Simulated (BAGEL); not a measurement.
# A workflow on InPH4O (SMILES O[PH][InH2]), part 2 of 2

BAGEL 1.2.2.

**4. Bond 4-1 at 1.105 A: a single-point energy at PBE0/ANO-RCC-VDZP (DKH2, density fitting with AutoAux) (run 5)**

Contents of calc.json:

```json
{ "bagel" : [

{
  "title" : "molecule",
  "basis" : "ano-rcc-vdzp.json",
  "df_basis" : "ano-rcc-vdzp-autoaux.json",
  "angstrom" : "true",
  "dkh" : "true",
  "geometry" : [
    { "atom" : "O", "xyz" : [      -1.725990,       0.122157,       0.157391 ] },
    { "atom" : "P", "xyz" : [      -0.504290,      -0.394743,      -0.857309 ] },
    { "atom" : "In", "xyz" : [       1.515410,       0.341157,       0.424091 ] },
    { "atom" : "H", "xyz" : [      -2.634300,       0.311800,      -0.441900 ] },
    { "atom" : "H", "xyz" : [      -0.365190,      -1.746843,      -0.414009 ] },
    { "atom" : "H", "xyz" : [       1.396710,       1.598457,       1.596191 ] },
    { "atom" : "H", "xyz" : [       3.028610,      -0.380443,       0.004691 ] }
  ]
},

{
  "title" : "ks",
  "xc_func" : "pbe0"
},

{
  "title" : "print",
  "file" : "orbitals.molden",
  "orbitals" : "true"
}

]}
```

The basis set ANO-RCC-VDZP is read from a file made from the Basis Set Exchange's data (not shown).

Run with:

```
$ BAGEL_NUM_THREADS=1 BAGEL calc.json > calc.out
```

Standard output:

```text
* using 1 threads per process

  ===============================================================
  ===============================================================

  *** Geometry ***

  { "atom" : "O", "xyz" : [     -3.261648,      0.230843,      0.297426 ] },
  { "atom" : "P", "xyz" : [     -0.952970,     -0.745956,     -1.620079 ] },
  { "atom" : "In", "xyz" : [      2.863710,      0.644693,      0.801416 ] },
  { "atom" : "H", "xyz" : [     -4.978106,      0.589217,     -0.835070 ] },
  { "atom" : "H", "xyz" : [     -0.690109,     -3.301055,     -0.782364 ] },
  { "atom" : "H", "xyz" : [      2.639399,      3.020646,      3.016364 ] },
  { "atom" : "H", "xyz" : [      5.723243,     -0.718933,      0.008865 ] },

  Number of auxiliary basis functions:     1071

  Since a DF basis is specified, we compute 2- and 3-index integrals:
    o Being stored without compression. Storage requirement is 0.077 GB

  Number of basis functions:       95
  Number of electrons      :       76

    * METHOD: MOLECULE                             2.30

  *** Kohn-Sham DFT ***

    * Removing 11026 points whose weight is below 1.00e-10
    * Grid points: 93316

  === Nuclear Repulsion ===
   323.9028473634

       - DIIS with orbital gradients will be used.

  === KS iteration (pbe0 / ano-rcc-vdzp.json) ===
      0      -6155.49305590          0.09198680           0.77
      1      -6019.89594732          0.23743159           0.77
      2      -5917.76401246          0.10336290           0.76
      3      -6056.19316683          0.18996133           0.78
      4      -6065.90643852          0.18421533           0.80
      5      -6066.56877196          0.18413273           0.78
      6      -6067.62673041          0.18195842           0.79
      7      -6065.52120793          0.19013132           0.79
      8      -5993.52371883          0.11183386           0.79
      9      -6082.63958691          0.14716523           0.81
     10      -6125.20875768          0.16579387           0.79
     11      -6126.34265543          0.16332187           0.79
     12      -6127.70110138          0.16488376           0.80
     13      -6127.53205716          0.16431391           0.80
     14      -5993.90110697          0.11395832           0.81
     15      -6082.54105831          0.14645726           0.81
     16      -6129.07475833          0.17168411           0.81
     17      -6129.70499422          0.18540231           0.80
     18      -6157.51436417          0.25993124           0.79
     19      -6155.22783128          0.28371012           0.77
     20      -5993.97345375          0.11453324           0.77
     21      -6082.12813667          0.14780838           0.80
     22      -6128.14813567          0.16340381           0.80
     23      -6129.52231605          0.17825733           0.80
     24      -6151.90489448          0.31430117           0.81
     25      -6155.91514002          0.27136728           0.79
     26      -5993.99768819          0.11470553           0.80
[... 60 lines of this table left out ...]
     87      -6082.39497168          0.14707233           0.80
     88      -6156.14754127          0.26995284           0.80
     89      -6127.54294711          0.16238668           0.81
     90      -6155.98767570          0.27203295           0.80
     91      -6157.18712897          0.25775942           0.80
     92      -5993.98555219          0.11462195           0.80
     93      -6082.32839765          0.14721112           0.80
     94      -6153.79708086          0.29748907           0.80
     95      -6127.46414591          0.16242319           0.80
     96      -6153.81815669          0.29735868           0.79
     97      -6157.36116694          0.25621831           0.80
     98      -5994.00013331          0.11471542           0.79
     99      -6082.34229556          0.14720086           0.83
    * Max iteration reached in SCF.

    * Permanent dipole moment:
           ( -117.563313,   -26.385032,   -43.282935) a.u.

    * METHOD: KS                                  80.98

    * METHOD: PRINT                                0.02

  ===============================================================
```

Run time: 83 s. Hardware: 1 thread of Arm Neoverse V1, shared host; peak memory 0.54 GiB.

No converged result was reached.

Runs 6 to 14 aren't shown in full; the table further down has their settings and results.

**5. Bond 4-1 at 2.689 A: a single-point energy at PBE0/ANO-RCC-VDZP (DKH2, density fitting with AutoAux) (run 15)**

Contents of job.json:

```json
{ "bagel": [

{
  "title": "molecule",
  "basis": "ano-rcc-vdzp.json",
  "df_basis": "ano-rcc-vdzp-autoaux.json",
  "angstrom": "true",
  "dkh": "true",
  "geometry": [
    { "atom": "O", "xyz": [   -0.422895,   -0.149913,    1.017157 ] },
    { "atom": "P", "xyz": [    0.798805,   -0.666813,    0.002457 ] },
    { "atom": "In", "xyz": [    2.818505,    0.069087,    1.283857 ] },
    { "atom": "H", "xyz": [   -2.634300,    0.311800,   -0.441900 ] },
    { "atom": "H", "xyz": [    0.937905,   -2.018913,    0.445757 ] },
    { "atom": "H", "xyz": [    2.699805,    1.326387,    2.455957 ] },
    { "atom": "H", "xyz": [    4.331705,   -0.652513,    0.864457 ] }
  ]
},
{
  "title": "ks",
  "xc_func": "pbe0"
},
{
  "title": "print",
  "file": "orbitals.molden",
  "orbitals": "true"
}

]}
```

The basis set ANO-RCC-VDZP is read from a file made from the Basis Set Exchange's data (not shown).

Run with:

```
$ BAGEL_NUM_THREADS=1 BAGEL job.json > job.out
```

Standard output:

```text
* using 1 threads per process

  ===============================================================
  ===============================================================

  *** Geometry ***

  { "atom" : "O", "xyz" : [     -0.799156,     -0.283295,      1.922148 ] },
  { "atom" : "P", "xyz" : [      1.509523,     -1.260094,      0.004643 ] },
  { "atom" : "In", "xyz" : [      5.326203,      0.130556,      2.426138 ] },
  { "atom" : "H", "xyz" : [     -4.978106,      0.589217,     -0.835070 ] },
  { "atom" : "H", "xyz" : [      1.772384,     -3.815193,      0.842359 ] },
  { "atom" : "H", "xyz" : [      5.101892,      2.506508,      4.641086 ] },
  { "atom" : "H", "xyz" : [      8.185736,     -1.233071,      1.633587 ] },

  Number of auxiliary basis functions:     1071

  Since a DF basis is specified, we compute 2- and 3-index integrals:
    o Being stored without compression. Storage requirement is 0.077 GB

  Number of basis functions:       95
  Number of electrons      :       76

    * METHOD: MOLECULE                             2.37

  *** Kohn-Sham DFT ***

    * Removing 10052 points whose weight is below 1.00e-10
    * Grid points: 94290

  === Nuclear Repulsion ===
   318.6895073141

       - DIIS with orbital gradients will be used.

  === KS iteration (pbe0 / ano-rcc-vdzp.json) ===
      0      -6157.26956199          0.09154609           0.81
      1      -6025.55427344          0.22403663           0.83
      2      -5920.55904299          0.10323695           0.82
      3      -6052.76005539          0.17890819           0.80
      4      -6078.64985358          0.14482627           0.81
      5      -6076.15341997          0.15067879           0.82
      6      -6080.88301584          0.14572902           0.81
      7      -6082.37164807          0.14027693           0.81
      8      -5995.87539938          0.11182642           0.81
      9      -6214.59906993          0.16053380           0.81
     10      -6222.30040028          0.15075733           0.81
     11      -6222.10173549          0.14999394           0.80
     12      -6220.96905425          0.15783099           0.79
     13      -6087.27263875          0.14034351           0.79
     14      -5999.09759907          0.13128824           0.79
     15      -6296.24580970          0.04671914           0.78
     16      -6253.05952711          0.15771477           0.78
     17      -6253.82245276          0.16425642           0.78
     18      -6263.10517763          0.19637689           0.77
     19      -6236.55988569          0.15236974           0.77
     20      -6282.72032355          0.09965292           0.77
     21      -6290.71750235          0.08833219           0.78
     22      -6298.49171522          0.01730045           0.78
     23      -6298.34085077          0.01998615           0.78
     24      -6298.78274153          0.00619874           0.78
     25      -6298.59290260          0.01080794           0.77
     26      -6298.84635619          0.00637247           0.77
     27      -6298.89373348          0.00289508           0.78
     28      -6298.89918842          0.00219227           0.78
     29      -6298.90594536          0.00094043           0.78
     30      -6298.90725477          0.00040737           0.78
     31      -6298.90740454          0.00009324           0.78
     32      -6298.90741641          0.00002988           0.78
     33      -6298.90740429          0.00007703           0.77
     34      -6298.90741837          0.00000959           0.78
     35      -6298.90741841          0.00000629           0.78
     36      -6298.90741847          0.00000139           0.78
     37      -6298.90741847          0.00000071           0.78
     38      -6298.90741847          0.00000037           0.78
     39      -6298.90741847          0.00000035           0.78
     40      -6298.90741847          0.00000007           0.78
     41      -6298.90741847          0.00000003           0.78
     42      -6298.90741847          0.00000001           0.77
     43      -6298.90741847          0.00000001           0.78
    * SCF iteration converged.

    * Permanent dipole moment:
           (   -1.484743,     0.299672,     0.197928) a.u.

    * METHOD: KS                                  36.13

    * METHOD: PRINT                                0.02

  ===============================================================
```

It took 39 s on 1 thread of Arm Neoverse V1, shared host; peak memory 0.54 GiB.

**6. All runs side by side**

```
run                                                     level  frozen core orbitals              partner    energy (Eh)  wall time
  1    PBE0/ANO-RCC-VDZP (DKH2, density fitting with AutoAux)                     –  bond 4-1 at 0.816 A  not converged       82 s
  2  RI-MP2/ANO-RCC-VDZP (DKH2, density fitting with AutoAux)                    24  bond 4-1 at 0.960 A   -6296.616147       14 s
  3    PBE0/ANO-RCC-VDZP (DKH2, density fitting with AutoAux)                     –  bond 4-1 at 0.960 A  not converged       81 s
  4  RI-MP2/ANO-RCC-VDZP (DKH2, density fitting with AutoAux)                    24  bond 4-1 at 1.105 A   -6296.604032       14 s
  5    PBE0/ANO-RCC-VDZP (DKH2, density fitting with AutoAux)                     –  bond 4-1 at 1.105 A  not converged       83 s
  6  RI-MP2/ANO-RCC-VDZP (DKH2, density fitting with AutoAux)                    24  bond 4-1 at 1.297 A   -6296.566150       14 s
  7    PBE0/ANO-RCC-VDZP (DKH2, density fitting with AutoAux)                     –  bond 4-1 at 1.297 A  not converged       83 s
  8  RI-MP2/ANO-RCC-VDZP (DKH2, density fitting with AutoAux)                    24  bond 4-1 at 1.537 A   -6296.517028       14 s
  9    PBE0/ANO-RCC-VDZP (DKH2, density fitting with AutoAux)                     –  bond 4-1 at 1.537 A  not converged       81 s
 10  RI-MP2/ANO-RCC-VDZP (DKH2, density fitting with AutoAux)                    24  bond 4-1 at 1.825 A   -6296.473861       15 s
 11    PBE0/ANO-RCC-VDZP (DKH2, density fitting with AutoAux)                     –  bond 4-1 at 1.825 A   -6298.965854       41 s
 12  RI-MP2/ANO-RCC-VDZP (DKH2, density fitting with AutoAux)                    24  bond 4-1 at 2.209 A   -6296.445437       17 s
 13    PBE0/ANO-RCC-VDZP (DKH2, density fitting with AutoAux)                     –  bond 4-1 at 2.209 A  not converged       86 s
 14  RI-MP2/ANO-RCC-VDZP (DKH2, density fitting with AutoAux)                    24  bond 4-1 at 2.689 A   -6296.436613       19 s
 15    PBE0/ANO-RCC-VDZP (DKH2, density fitting with AutoAux)                     –  bond 4-1 at 2.689 A   -6298.907418       39 s
```

**7. Results**

The summary covers parts 1 to 2.

```
                                  quantity           value
 bond 4-1 at 2.689 A, run 15: total energy  -6298.90742 Eh
bond 4-1 at 2.689 A, run 15: dipole moment          3.88 D
  bond 4-1 at 2.689 A, run 15: HOMO energy        -6.36 eV
  bond 4-1 at 2.689 A, run 15: LUMO energy        -4.87 eV
bond 4-1 at 2.689 A, run 15: HOMO–LUMO gap         1.49 eV
```

All runs together took 11 min, the longest 86 s. 6 of the 15 runs did not end normally.
